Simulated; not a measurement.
# HgH2: one candidate structure, part 2 of 3

Aim: relax HgH2 from this start, cuprite type (Pn-3m, No. 224), and see where it ends.

DFT PBE, scalar-relativistic, plane waves, PAW. Earlier steps stand in the parts before.

**4. Variant: xc rpbe, occupations.method methfessel_paxton, occupations.width 0.05, mixing.algorithm anderson, mixing.beta 0.3, ecutwfc left out**


File input.yaml:

```yaml
crystal:
  lattice:
    - [4.3807048859, 0.0, 0.0]
    - [0.0, 4.3807048859, 0.0]
    - [0.0, 0.0, 4.3807048859]
  atoms:
    - { symbol: Hg, position: [0.0, 0.0, 0.0] }
    - { symbol: Hg, position: [0.5, 0.5, 0.5] }
    - { symbol: H, position: [0.25, 0.25, 0.25] }
    - { symbol: H, position: [0.25, 0.75, 0.75] }
    - { symbol: H, position: [0.75, 0.75, 0.25] }
    - { symbol: H, position: [0.75, 0.25, 0.75] }
kpoints:
  mp_grid: { grid: [8, 8, 8] }
hamiltonian:
  xc: rpbe
scf:
  occupations: { method: methfessel_paxton, width: 0.05 }
  mixing: { algorithm: anderson, beta: 0.3 }
output:
  forces: true
  eigenvalues: true
  stress: true
relax:
  adjacent_minimum: "off"
  f_tol: 0.01
  max_steps: 80
  cell: { stress_tol: 0.05 }
```

On the command line:

```console
$ dft run input.yaml --threads 1 --pin off --max-ram 2560MiB --backend cpu --events-out ev --progress --plain --runs-dir out
```

Log:

```text
Warning: RAYON_NUM_THREADS=1 ignored (pool sized by the plan → 1); use --threads N
Engine: dft, x86_64-unknown-linux-gnu
Pseudopotentials: kind: paw
Pseudopotential: Hg, paw, valence charge 20, recommended cutoff 420 eV (normal), Hg.paw
Pseudopotential: H, paw, valence charge 1, recommended cutoff 420 eV (normal), H.paw
Functional definition: RPBE
  parameter kappa = 0.804
  parameter beta = 0.06672455060314922
  exchange = rpbe_x(kappa = kappa, mu = beta*pi^2/3)
  correlation = pbe_c(beta = beta)
Crystal: 6 atoms, lattice volume = 84.068 Å³
Basis set: ecut = 420 eV, 1647 PW (Γ), exchange–correlation on 60×60×60 points (8 copies of the dense FFT grid, shifted against one another)
Bands: 28, of which v1, the nominal top of the filled ones, is band 22 counted from 1 (21 counted from 0)
Symmetry: 48 space group operations
Space group: Pn-3m (ITA 224), of the structure as read, at distance tolerance 4.4e-5 Å
k-points: 35 of 512
Non-local potential: Hg, projectors of the file, l = 0: 3, l = 1: 2, l = 2: 2, l = 3: 1
Non-local potential: H, projectors of the file, l = 0: 2, l = 1: 1
PAW form: soft (Blöchl's): semilocal exchange-correlation on the pseudo side does not see the compensation charge
PAW frozen core: Hg, regenerated for the run's functional, and the local potential with it (the file was generated under x = pbe(κ = 0.804, μ = 0.2195149727645171), c = pbe(β = 0.06672455060314922))
PAW one-centre angular grid: Hg, 590 points (default); XC on 64 Gauss nodes
PAW one-centre angular grid: H, 110 points (default); XC on 64 Gauss nodes
Initial density: superposition of atomic densities (neutral atoms: chi_scale 0, normalization atom), corrected by the library's trained network
Initial wavefunctions: pseudopotential atomic-orbital guess
Functional: x = rpbe, c = pbe(β = 0.06672455060314922)
SCF iter   1: F=—  HF=-27717.098307 eV  |F-HF|=—  |Δ(HF+E_count)|=         —  Δρ=4.72e-3  dr2=1.73e-2  ethr=1.77e-3  ⟨swp⟩=6.0  Hψ=4029  notcnv=0  defer=1
preconditioner: auto → LDOS  [insulator: Δε(μ)=0.079 eV  Ē_g=11.397 eV  σ=0.050 eV  W_gap=0.58  n_scr=18 (ndim 8)  ℏωp=21.4 eV  f_vac=0.014  D(μ)=1.29/eV (n_scr^D=6)  ε∞_Penn≈4.5  β=0.3 kept]
SCF iter   2: F=—  HF=-27717.098803 eV  |F-HF|=—  |Δ(HF+E_count)|=   4.96e-4  S|Δr|=    0.00e0  Δρ=2.65e-3  dr2=5.35e-3  ethr=3.94e-5  ⟨swp⟩=2.7  Hψ=1784  notcnv=0  defer=21  κ⁻¹=1.0e0(r=1)
SCF iter   3: F=—  HF=-27717.099936 eV  |F-HF|=—  |Δ(HF+E_count)|=   1.13e-3  S|Δr|=    0.00e0  Δρ=9.96e-4  dr2=6.13e-4  ethr=1.22e-5  ⟨swp⟩=2.0  Hψ=1429  notcnv=0  defer=21  κ⁻¹=1.7e-3(r=2)
SCF iter   4: F=—  HF=-27717.100568 eV  |F-HF|=—  |Δ(HF+E_count)|=   6.32e-4  S|Δr|=    0.00e0  Δρ=3.33e-4  dr2=9.70e-5  ethr=1.39e-6  ⟨swp⟩=2.0  Hψ=1401  notcnv=0  defer=21  κ⁻¹=2.6e-4(r=3)
SCF iter   5: F=—  HF=-27717.100660 eV  |F-HF|=—  |Δ(HF+E_count)|=   9.23e-5  S|Δr|=    0.00e0  Δρ=1.66e-4  dr2=1.33e-5  ethr=2.20e-7  ⟨swp⟩=2.0  Hψ=1407  notcnv=0  defer=21  κ⁻¹=3.2e-5(r=4)
SCF iter   6: F=—  HF=-27717.100660 eV  |F-HF|=—  |Δ(HF+E_count)|=   2.89e-7  S|Δr|=    0.00e0  Δρ=2.45e-5  dr2=1.53e-7  ethr=3.01e-8  ⟨swp⟩=2.0  Hψ=1405  notcnv=0  defer=21  κ⁻¹=7.1e-8(r=5)
SCF iter   7: F=-27717.100661 eV  HF=-27717.100661 eV  |F-HF|=3.07e-8  |Δ(HF+E_count)|=   6.51e-7  S|Δr|=    0.00e0  Δρ=1.67e-5  dr2=9.14e-8  ethr=2.27e-10  ⟨swp⟩=9.0  Hψ=4251  notcnv=0
SCF 1 converged in 7 iterations: F = -27717.100661 eV  dr2 = 9.14e-8
relax step   1: F+E_penalty+E_count = -27717.10066075 eV  Δ(F+E_penalty+E_count) = +0.000e0 eV  max|allowed force component| = 3.084e-18 eV/Å  Δτ_max = 0.0000 Å  P = +0.627 GPa  Ω = 84.068 Å³  (7 SCF iters, dr2 threshold 1.00e-7 eV, accepted)
Crystal: 6 atoms, lattice volume = 85.674 Å³
Basis set: ecut = 420 eV, 1743 PW (Γ), exchange–correlation on 60×60×60 points (8 copies of the dense FFT grid, shifted against one another)
Initial density: handed on by an earlier stage of this run
Initial wavefunctions: those handed on with the density
iter 1 solved again at ethr=4.15e-6 eV; its pass at ethr=3.10e-3 eV (dr2=1.83e-3 eV) is discarded
SCF iter   1: F=—  HF=-27717.102492 eV  |F-HF|=—  |Δ(HF+E_count)|=         —  Δρ=1.41e-3  dr2=1.88e-3  ethr=4.15e-6  ⟨swp⟩=2.0  Hψ=5132  notcnv=0
preconditioner: auto → LDOS  [insulator: Δε(μ)=0.080 eV  Ē_g=11.267 eV  σ=0.050 eV  W_gap=0.62  n_scr=18 (ndim 8)  ℏωp=21.2 eV  f_vac=0.012  D(μ)=1.31/eV (n_scr^D=6)  ε∞_Penn≈4.5  β=0.3 kept]
SCF iter   2: F=—  HF=-27717.102214 eV  |F-HF|=—  |Δ(HF+E_count)|=   2.78e-4  S|Δr|=    0.00e0  Δρ=1.08e-3  dr2=1.08e-3  ethr=4.15e-6  ⟨swp⟩=1.0  Hψ=980  notcnv=0  κ⁻¹=1.0e0(r=1)
SCF iter   3: F=—  HF=-27717.101845 eV  |F-HF|=—  |Δ(HF+E_count)|=   3.69e-4  S|Δr|=    0.00e0  Δρ=3.87e-4  dr2=7.47e-5  ethr=2.44e-6  ⟨swp⟩=2.0  Hψ=1452  notcnv=0  κ⁻¹=3.2e-4(r=2)
SCF iter   4: F=—  HF=-27717.101814 eV  |F-HF|=—  |Δ(HF+E_count)|=   3.04e-5  S|Δr|=    0.00e0  Δρ=1.12e-4  dr2=5.53e-6  ethr=1.70e-7  ⟨swp⟩=2.0  Hψ=1560  notcnv=0  κ⁻¹=7.4e-6(r=3)
SCF iter   5: F=—  HF=-27717.101815 eV  |F-HF|=—  |Δ(HF+E_count)|=   1.83e-7  S|Δr|=    0.00e0  Δρ=8.38e-5  dr2=2.75e-6  ethr=1.26e-8  ⟨swp⟩=2.1  Hψ=1703  notcnv=0  κ⁻¹=4.9e-6(r=4)
SCF iter   6: F=-27717.101818 eV  HF=-27717.101818 eV  |F-HF|=7.31e-8  |Δ(HF+E_count)|=   3.05e-6  S|Δr|=    0.00e0  Δρ=1.12e-5  dr2=3.56e-8  ethr=1.36e-9  ⟨swp⟩=2.7  Hψ=3483  notcnv=0
SCF 2 converged in 6 iterations: F = -27717.101818 eV  dr2 = 3.56e-8
relax step   2: F+E_penalty+E_count = -27717.10181764 eV  Δ(F+E_penalty+E_count) = -1.157e-3 eV  max|allowed force component| = 1.850e-17 eV/Å  Δτ_max = 0.0000 Å  P = -0.151 GPa  Ω = 85.674 Å³  energy of the carried Pulay correction = -1.163e-3 eV  (6 SCF iters, dr2 threshold 6.00e-7 eV, accepted)
Crystal: 6 atoms, lattice volume = 85.358 Å³
iter 1 solved again at ethr=1.09e-7 eV; its pass at ethr=3.10e-3 eV (dr2=4.80e-5 eV) is discarded
SCF iter   1: F=—  HF=-27717.102239 eV  |F-HF|=—  |Δ(HF+E_count)|=         —  Δρ=2.74e-4  dr2=7.10e-5  ethr=1.09e-7  ⟨swp⟩=2.0  Hψ=4792  notcnv=0
preconditioner: auto → Resta (q_TF=auto, 2.443 Å⁻¹)  ε∞=4.6  [insulator: Δε(μ)=0.077 eV  Ē_g=11.264 eV  σ=0.050 eV  W_gap=0.62  n_scr=18 (ndim 8)  ℏωp=21.3 eV  f_vac=0.010  D(μ)=1.30/eV (n_scr^D=6)  ε∞_Penn≈4.6]
SCF iter   2: F=—  HF=-27717.102206 eV  |F-HF|=—  |Δ(HF+E_count)|=   3.31e-5  S|Δr|=    0.00e0  Δρ=1.67e-4  dr2=2.69e-5  ethr=1.09e-7  ⟨swp⟩=1.8  Hψ=1344  notcnv=0  κ⁻¹=1.0e0(r=1)
SCF iter   3: F=—  HF=-27717.102197 eV  |F-HF|=—  |Δ(HF+E_count)|=   8.66e-6  S|Δr|=    0.00e0  Δρ=5.02e-5  dr2=1.92e-6  ethr=6.10e-8  ⟨swp⟩=2.1  Hψ=1445  notcnv=0  κ⁻¹=7.6e-4(r=2)
SCF iter   4: F=—  HF=-27717.102197 eV  |F-HF|=—  |Δ(HF+E_count)|=   7.96e-8  S|Δr|=    0.00e0  Δρ=1.32e-5  dr2=7.57e-8  ethr=4.37e-9  ⟨swp⟩=2.1  Hψ=1569  notcnv=0  κ⁻¹=1.7e-6(r=3)
SCF iter   5: F=—  HF=-27717.102197 eV  |F-HF|=—  |Δ(HF+E_count)|=   1.28e-7  S|Δr|=    0.00e0  Δρ=9.57e-6  dr2=7.05e-8  ethr=1.29e-10  ⟨swp⟩=4.1  Hψ=3228  notcnv=0  κ⁻¹=7.6e-7(r=4)
SCF iter   6: F=-27717.102197 eV  HF=-27717.102197 eV  |F-HF|=2.94e-9  |Δ(HF+E_count)|=   5.31e-9  S|Δr|=    0.00e0  Δρ=1.66e-6  dr2=9.79e-10  ethr=1.29e-10  ⟨swp⟩=2.0  Hψ=3361  notcnv=0
SCF 3 converged in 6 iterations: F = -27717.102197 eV  dr2 = 9.79e-10
relax step   3: F+E_penalty+E_count = -27717.10219723 eV  Δ(F+E_penalty+E_count) = -3.796e-4 eV  max|allowed force component| = 9.252e-17 eV/Å  Δτ_max = 0.0000 Å  P = -0.004 GPa  Ω = 85.358 Å³  energy of the carried Pulay correction = -9.359e-4 eV  (6 SCF iters, dr2 threshold 5.66e-8 eV, accepted)
Initial wavefunctions: pseudopotential atomic-orbital guess (no wavefunctions were taken with the density)
iter 1 solved again at ethr=5.16e-8 eV; its pass at ethr=3.10e-3 eV (dr2=2.27e-5 eV) is discarded
SCF iter   1: F=—  HF=-27717.102860 eV  |F-HF|=—  |Δ(HF+E_count)|=         —  Δρ=1.05e-4  dr2=4.13e-7  ethr=5.16e-8  ⟨swp⟩=3.0  Hψ=6700  notcnv=0
preconditioner: auto → Resta (q_TF=auto, 2.443 Å⁻¹)  ε∞=4.6  [insulator: Δε(μ)=0.078 eV  Ē_g=11.268 eV  σ=0.050 eV  W_gap=0.62  n_scr=18 (ndim 8)  ℏωp=21.3 eV  f_vac=0.010  D(μ)=1.30/eV (n_scr^D=6)  ε∞_Penn≈4.6]
SCF iter   2: F=—  HF=-27717.102962 eV  |F-HF|=—  |Δ(HF+E_count)|=   1.02e-4  S|Δr|=    0.00e0  Δρ=7.39e-5  dr2=1.97e-7  ethr=9.39e-10  ⟨swp⟩=2.0  Hψ=1297  notcnv=0  κ⁻¹=1.0e0(r=1)
SCF iter   3: F=—  HF=-27717.103104 eV  |F-HF|=—  |Δ(HF+E_count)|=   1.43e-4  S|Δr|=    0.00e0  Δρ=6.92e-6  dr2=5.15e-9  ethr=4.48e-10  ⟨swp⟩=2.0  Hψ=1473  notcnv=0  κ⁻¹=3.3e-4(r=2)
SCF iter   4: F=—  HF=-27717.103105 eV  |F-HF|=—  |Δ(HF+E_count)|=   9.61e-7  S|Δr|=    0.00e0  Δρ=8.56e-7  dr2=2.02e-10  ethr=1.17e-11  ⟨swp⟩=2.0  Hψ=1473  notcnv=0  κ⁻¹=4.2e-5(r=3)
SCF iter   5: F=—  HF=-27717.103105 eV  |F-HF|=—  |Δ(HF+E_count)|=   2.02e-9  S|Δr|=    0.00e0  Δρ=5.98e-7  dr2=1.12e-10  ethr=1.00e-12  ⟨swp⟩=4.2  Hψ=3191  notcnv=0  κ⁻¹=1.7e-5(r=4)
SCF iter   6: F=-27717.103105 eV  HF=-27717.103105 eV  |F-HF|=7.24e-10  |Δ(HF+E_count)|=  4.51e-10  S|Δr|=    0.00e0  Δρ=1.75e-7  dr2=5.13e-12  ethr=1.00e-12  ⟨swp⟩=2.9  Hψ=3450  notcnv=0
SCF 4 converged in 6 iterations: F = -27717.103105 eV  dr2 = 5.13e-12
relax step   4: F+E_penalty+E_count = -27717.10310537 eV  Δ(F+E_penalty+E_count) = -9.081e-4 eV  max|allowed force component| = 1.064e-16 eV/Å  Δτ_max = 0.0000 Å  P = +0.001 GPa  Ω = 85.358 Å³  stress off target by 8.69e-4 GPa  SCF on the basis re-selected at this cell (its energy is not comparable with the rows above)  (6 SCF iters)
basis re-selected at this cell: Δ(F+E_penalty+E_count) = -9.081e-4 eV, ΔP = +0.005 GPa vs the last step (what re-selecting the basis moved, of the pressure what is left beyond the Pulay correction that the steps carried, after the strain that the cell walked since its last selection, with what the two solves' SCF thresholds leave and, on support functions, any second-order correction that the steps lacked; it is no measure of the basis error at this ecutwfc). This SCF's stress stands 8.69e-4 GPa from its target on what of the cell is left free (relax.cell.stress_tol is 5.00e-2 GPa) and its largest allowed force component is 1.06e-16 eV/Å (relax.f_tol is 1.00e-2 eV/Å): within both
SCF converged after 6 iterations
Stability not checked: this state was not tested for a lower state beside it, because cold or Methfessel-Paxton smearing, or corrected tetrahedra, fill the levels in a way that the test cannot read (fill_not_monotonic; see scf.lower_state_search)
Free energy (F): -27717.103105 eV
Harris-Foulkes:  -27717.103105 eV  (|F-HF|=7.24e-10)
Internal energy: -27717.103046 eV  (E = F + TS)
E sigma→0 (E₀):  -27717.103091 eV
Entropy (-TS):   -0.000059 eV (-0.010 meV/atom)
Fermi energy:    6.194807 eV
--- Per-component energies (eV) ---
  E_band       = -1075.814818
  E_kinetic    = 1255.530190
  E_local      = -6632.231396  (includes V_loc(G=0)·N_el)
  E_nonlocal   = 148.036396
  E_hartree    = 2800.402598
  E_xc         = -475.217558
  E_vxc        = -567.530842  (∫ρ·V_xc dr)
  E_paw        = -19917.880224  (= ΣΔE_a)
  E_vpaw       = -880.421447  (= ΣTr[D̂ρ^β])
  E_aug_tail   = -0.002866  (compensation charges beyond the density's cutoff)
  E_ewald      = -4895.625398
  E_core_change = -0.114787  (= ΣΔE_core)
  E_smearing   = -0.000059  (= −TS)
  E_closure    = -0.000000  (closes the sum)
  Σ components = -27717.103105   (vs F -27717.103105, Δ=0.00e0)
--- Forces (eV/Å), atoms counted from 1 ---
  atom   1  Hg    -0.00000000     0.00000000    -0.00000000
  atom   2  Hg     0.00000000    -0.00000000     0.00000000
  atom   3  H      0.00000000     0.00000000    -0.00000000
  atom   4  H      0.00000000    -0.00000000     0.00000000
  atom   5  H     -0.00000000     0.00000000     0.00000000
  atom   6  H      0.00000000     0.00000000     0.00000000
  max |Σ_I F_I| component: 1.85e-17 eV/Å
--- Stress (GPa, compression-positive) ---
        0.000869      -0.000000       0.000000
       -0.000000       0.000869       0.000000
        0.000000       0.000000       0.000869
  P = ⅓ Tr σ = 0.0009 GPa (0.009 kbar)
--- Band table (eV; the first three rows and the last of 35) ---
  k-point 0: bands = ["-107.7130", "-107.7130", "-56.1988", "-56.1988", "-56.1988", "-56.1965", "-56.1965", "-56.1965", "-1.3742", "-0.5712", "-0.5712", "-0.5712", "0.1344", "0.1344", "0.5350", "0.5350", "0.5350", "0.5538", "0.5538", "5.4359", "5.4359", "5.4359", "5.8713", "13.7575", "13.7575", "15.0352", "15.6483", "15.6483"]
  k-point 1: bands = ["-107.7130", "-107.7130", "-56.1987", "-56.1987", "-56.1987", "-56.1966", "-56.1966", "-56.1966", "-1.2769", "-0.5721", "-0.5721", "-0.5550", "0.1510", "0.1638", "0.5022", "0.5022", "0.5284", "0.5385", "0.5582", "4.3895", "5.5558", "5.5558", "6.8637", "13.8343", "13.8708", "14.3681", "14.7566", "14.7566"]
  k-point 2: bands = ["-107.7130", "-107.7130", "-56.1985", "-56.1985", "-56.1985", "-56.1969", "-56.1968", "-56.1968", "-1.0119", "-0.5742", "-0.5742", "-0.5139", "0.1978", "0.2411", "0.4258", "0.4258", "0.4946", "0.5147", "0.5888", "3.1850", "5.8614", "5.8614", "7.9542", "12.8880", "13.5296", "13.5296", "14.0678", "14.1383"]
  k-point 34: bands = ["-107.7130", "-107.7130", "-56.1981", "-56.1981", "-56.1981", "-56.1974", "-56.1974", "-56.1974", "-0.7586", "-0.7586", "-0.7586", "0.2544", "0.2544", "0.2544", "0.5252", "0.5252", "0.5564", "0.5564", "1.0951", "4.4670", "5.4871", "5.4871", "5.4871", "9.2690", "9.2690", "9.2690", "16.5017", "18.7202"]
--- Relaxed structure (3 steps of the walk, 3 accepted, 1 SCFs on fresh bases) ---
  F+E_penalty+E_count = -27717.10310537 eV   max|allowed force component| = 1.064e-16 eV/Å   (the final SCF, on the basis selected at the relaxed cell)
  cell:  # Å, volume = 85.3581 Å³
    - [4.402994789230021, 2.5679065925163143e-34, -3.851859888774472e-34]
    - [1.925929944387236e-34, 4.402994789230021, -6.419766481290786e-35]
    - [-3.851859888774472e-34, -6.419766481290786e-35, 4.402994789230021]
  atoms:
    - { symbol: Hg, position: [7.312056089886464e-35, -1.7784019508805283e-35, 1.0723840090073572e-35] }
    - { symbol: Hg, position: [0.5, 0.5, 0.5] }
    - { symbol: H, position: [0.25, 0.25, 0.25] }
    - { symbol: H, position: [0.25, 0.75, 0.75] }
    - { symbol: H, position: [0.75, 0.75, 0.25] }
    - { symbol: H, position: [0.75, 0.25, 0.75] }
```

Run time: 14 s. Hardware: 1 thread of Intel Xeon Platinum 8488C (Sapphire Rapids), shared host; peak memory 0.41 GiB.

| run | ending | energy change | pressure (GPa) | gap (eV) | force (eV/Å) | cycles | time |
| --- | --- | --- | --- | --- | --- | --- | --- |
| step 3 | converged | - | 0.0 | 0.00 | 0.00 | - | 15 s |
| variant | converged | not comparable | 0.0 | 0.00 | 0.00 | 25 | 14 s |

A change of functional puts the total energy on another scale; the final volume goes from 81.62 to 85.36 Å³. The smearing changed too.

**5. Relaxing again on a mesh for the new cell**

File input.yaml:

```yaml
crystal:
  lattice:
    - [4.3377668766, 0.0, 0.0]
    - [0.0, 4.3377668766, 0.0]
    - [0.0, 0.0, 4.3377668766]
  atoms:
    - { symbol: Hg, position: [0.0, 0.0, 0.0] }
    - { symbol: Hg, position: [0.5, 0.5, 0.5] }
    - { symbol: H, position: [0.25, 0.25, 0.25] }
    - { symbol: H, position: [0.25, 0.75, 0.75] }
    - { symbol: H, position: [0.75, 0.75, 0.25] }
    - { symbol: H, position: [0.75, 0.25, 0.75] }
basis:
  ecutwfc: 420
kpoints:
  mp_grid: { grid: [10, 10, 10] }
hamiltonian:
  xc: pbe
scf:
  occupations: { method: gaussian, width: 0.1 }
output:
  forces: true
  stress: true
  eigenvalues: true
relax:
  adjacent_minimum: "off"
  f_tol: 0.01
  max_steps: 80
  cell: { stress_tol: 0.05 }
```

On the command line:

```console
$ dft run input.yaml --threads 1 --pin off --max-ram 2560MiB --backend cpu --events-out ev --progress --plain --runs-dir out
```

Log (excerpt; [...] marks lines left out):

```text
Warning: RAYON_NUM_THREADS=1 ignored (pool sized by the plan → 1); use --threads N
[...]
[... 4 set-up lines as earlier in the session ...]
[...]
Crystal: 6 atoms, lattice volume = 81.620 Å³
[...]
  cell:  # Å, volume = 81.6204 Å³
    - [4.3377668766, 0.0, 0.0]
    - [0.0, 4.3377668766, 0.0]
    - [0.0, 0.0, 4.3377668766]
  atoms:
    - { symbol: Hg, position: [0.0, 0.0, 0.0] }
    - { symbol: Hg, position: [0.5, 0.5, 0.5] }
    - { symbol: H, position: [0.25, 0.25, 0.25] }
    - { symbol: H, position: [0.25, 0.7500000000000001, 0.7500000000000001] }
    - { symbol: H, position: [0.7500000000000001, 0.7500000000000001, 0.25] }
    - { symbol: H, position: [0.7500000000000001, 0.25, 0.7500000000000001] }
```

Wall time 10 s (1 thread of Intel Xeon Platinum 8488C (Sapphire Rapids), shared host); peak memory 0.43 GiB.

Step by step:

| step | energy from step 1 (eV/cell) | largest force component (eV/Å) | pressure (GPa) | volume (Å³) |
| --- | --- | --- | --- | --- |
| 1 | 0.0000 | 0.0000 | 0.04 | 81.62 |
| 2 | 0.0000 | 0.0000 | 0.04 | 81.62 |

Step 1 is the start. Step 2 repeats the geometry before it on a plane-wave basis chosen anew for that cell, so its energy need not be comparable with the rows above.

|  | before | after | change |
| --- | --- | --- | --- |
| a (Å) | 4.338 | 4.338 | 0.0 % |
| b (Å) | 4.338 | 4.338 | 0.0 % |
| c (Å) | 4.338 | 4.338 | 0.0 % |
| volume (Å³/atom) | 13.60 | 13.60 | 0.0 % |
| shortest distance (Å) | 1.878 | 1.878 | 0.0 % |
| space group (0.01 Å) | Pn-3m | Pn-3m | same |

Forces and stress were held to the start's 48 operations: a distortion of lower symmetry was not tested.

**6. Changed: xc revpbe, accuracy low, ecutwfc left out**

Changes to input.yaml since step 5:

```diff
@@ -12,4 +12,2 @@
     - { symbol: H, position: [0.75, 0.25, 0.75] }
-basis:
-  ecutwfc: 420
 kpoints:
@@ -17,3 +15,3 @@
 hamiltonian:
-  xc: pbe
+  xc: revpbe
 scf:
@@ -22,8 +20,4 @@
   forces: true
+  eigenvalues: true
   stress: true
-  eigenvalues: true
-relax:
-  adjacent_minimum: "off"
-  f_tol: 0.01
-  max_steps: 80
-  cell: { stress_tol: 0.05 }
+accuracy: low
```

On the command line:

```console
$ dft run input.yaml --threads 1 --pin off --max-ram 2560MiB --backend cpu --events-out ev --progress --plain --runs-dir out
```

Log (excerpt; [...] marks lines left out):

```text
Warning: RAYON_NUM_THREADS=1 ignored (pool sized by the plan → 1); use --threads N
[...]
[... 3 set-up lines as earlier in the session ...]
Functional definition: revPBE
[...]
Crystal: 6 atoms, lattice volume = 81.620 Å³
[...]
  atom   3  H      0.00000000    -0.00000000    -0.00000000
  atom   4  H      0.00000000     0.00000000     0.00000000
  atom   5  H      0.00000000    -0.00000000    -0.00000000
  atom   6  H      0.00000000     0.00000000    -0.00000000
[...]
--- Stress (GPa, compression-positive) ---
        1.449892       0.000000       0.000000
        0.000000       1.449892       0.000000
        0.000000       0.000000       1.449892
  P = ⅓ Tr σ = 1.4499 GPa (14.499 kbar)
--- Band table (eV; the first three rows and the last of 56) ---
[... band rows left out ...]
[...]
```

Wall time 4.4 s (1 thread of Intel Xeon Platinum 8488C (Sapphire Rapids), shared host); peak memory 0.41 GiB.

| run | ending | energy change | pressure (GPa) | gap (eV) | force (eV/Å) | cycles | time |
| --- | --- | --- | --- | --- | --- | --- | --- |
| step 5 | converged | - | 0.0 | 0.00 | 0.00 | - | 10 s |
| variant | converged | not comparable | 1.4 | 0.00 | 0.00 | 7 | 4.4 s |

After a change of functional the difference of the totals has no physical meaning; the pressure goes from 0.0 to 1.4 GPa. At this fixed cell a higher pressure means that this functional prefers a larger volume than the reference.

**7. Reference for the rattle test**

Changes to input.yaml since step 5:

```diff
@@ -15,3 +15,3 @@
 kpoints:
-  mp_grid: { grid: [10, 10, 10] }
+  mp_grid: { grid: [6, 6, 6] }
 hamiltonian:
@@ -24,6 +24 @@
   eigenvalues: true
-relax:
-  adjacent_minimum: "off"
-  f_tol: 0.01
-  max_steps: 80
-  cell: { stress_tol: 0.05 }
```

On the command line:

```console
$ dft run input.yaml --threads 1 --pin off --max-ram 2560MiB --backend cpu --events-out ev --progress --plain --runs-dir out
```

Log (excerpt; [...] marks lines left out):

```text
Warning: RAYON_NUM_THREADS=1 ignored (pool sized by the plan → 1); use --threads N
[...]
[... 4 set-up lines as earlier in the session ...]
[...]
Crystal: 6 atoms, lattice volume = 81.620 Å³
[...]
  atom   3  H      0.00000000    -0.00000000    -0.00000000
  atom   4  H      0.00000000    -0.00000000     0.00000000
  atom   5  H      0.00000000    -0.00000000     0.00000000
  atom   6  H      0.00000000     0.00000000     0.00000000
[...]
--- Stress (GPa, compression-positive) ---
        0.072678      -0.000000       0.000000
       -0.000000       0.072678       0.000000
        0.000000       0.000000       0.072678
  P = ⅓ Tr σ = 0.0727 GPa (0.727 kbar)
--- Band table (eV; the first three rows and the last of 20) ---
[... band rows left out ...]
[...]
```

It took 1.6 s on 1 thread of Intel Xeon Platinum 8488C (Sapphire Rapids), shared host; peak memory 0.37 GiB.

[end of part 2 of 3]
